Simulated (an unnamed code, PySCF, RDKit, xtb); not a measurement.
# C2H6ClGa: from the formula to a structure

Given the formula C2H6ClGa and nothing else, which arrangement of the atoms is the most stable in the gas at 400 K, and what are its properties?

Plan: many cheap relaxations first (GFN2-xTB), then density-functional screening, relaxation at B3LYP-D3(BJ)/def2-SVP, vibrations and a final energy. The numbers are computed, not measured.

10 further runs of the same task are left out: 10 set aside as unsound or not needed.

### Step 1. Candidates

A program enumerates the bonding patterns with one Lewis structure each (two rings at most, one unusual centre or charged pair), with their diastereomers. O–O, O–halogen and N–halogen bonds and N–N–N chains are not drawn. That gives 5 candidates.

```tsv
label	SMILES	spin
c245	[CH3][GaH][CH2]Cl	singlet
c356	C[CH2][GaH][Cl]	singlet
c459	C[C@H](Cl)[GaH2]	singlet
c472	ClC[CH2][GaH2]	singlet
c762	[CH3][Ga]([CH3])[Cl]	singlet
```

Candidates are built by distance geometry, with a force field where one applies, in up to four conformers (letters a to d). 15 starts with atoms placed at random are added, to find patterns that the rules miss.

**Question.** With final energies at CCSD(T)/def2-SVP + MP2/def2-TZVPP - MP2/def2-SVP, which structure will this search put lowest in free energy, and by what margin?

| quantity | value |
| --- | --- |
| lowest structure found | [CH3][Ga]([CH3])[Cl], singlet, C2v |
| next finalist | C[CH2][GaH][Cl], singlet, 13.6 kcal/mol higher in G |
| share at equilibrium, among the finalists | 100.0 % |
| harmonic wavenumbers, lowest and highest (B3LYP-D3(BJ)/def2-SVP) | 32 and 3143 cm⁻¹ |
| rotational constants, same geometry | 0.1536, 0.09578, 0.06034 cm⁻¹ |
| dipole moment (PBE0/def2-TZVPD) | 2.93 D |
| HOMO energy (PBE0/def2-TZVPD) | -7.85 eV |
| LUMO energy (PBE0/def2-TZVPD) | -0.97 eV |
| HOMO–LUMO gap (PBE0/def2-TZVPD) | 6.89 eV |
| lowest excitation (TD-PBE0/def2-SVPD) | 5.44 eV (f = 0.000) |
| strongest of the states computed, same level | 6.55 eV (f = 0.187) |
| lowest triplet excitation, same level, Tamm-Dancoff | 5.19 eV |
| vertical ionisation energy | 9.78 eV |
| vertical electron affinity | -0.53 eV (unbound: the value depends on the basis) |
| vertical triplet less singlet | +5.13 eV |

The lowest structure found is `[CH3][Ga]([CH3])[Cl]`. Among the finalists first place is clear (13.6 kcal/mol); structures outside the list aren't covered. B3LYP-D3(BJ)/def2-SVP, HF/def2-SVP and MP2/def2-SVP already put its bonding pattern lowest among the structures in one piece. A loose complex, c356a, lay +3.6 kcal/mol from the best structure in one piece at the screening level; it was neither relaxed nor ranked, and may be the true minimum. Lowest found is not proven lowest: the search is finite, and each finalist counts with one conformer. Patterns outside the rules of the enumeration were met only by chance. The lowest isomer need not be the one that is made and kept in a bottle, which depends on barriers.
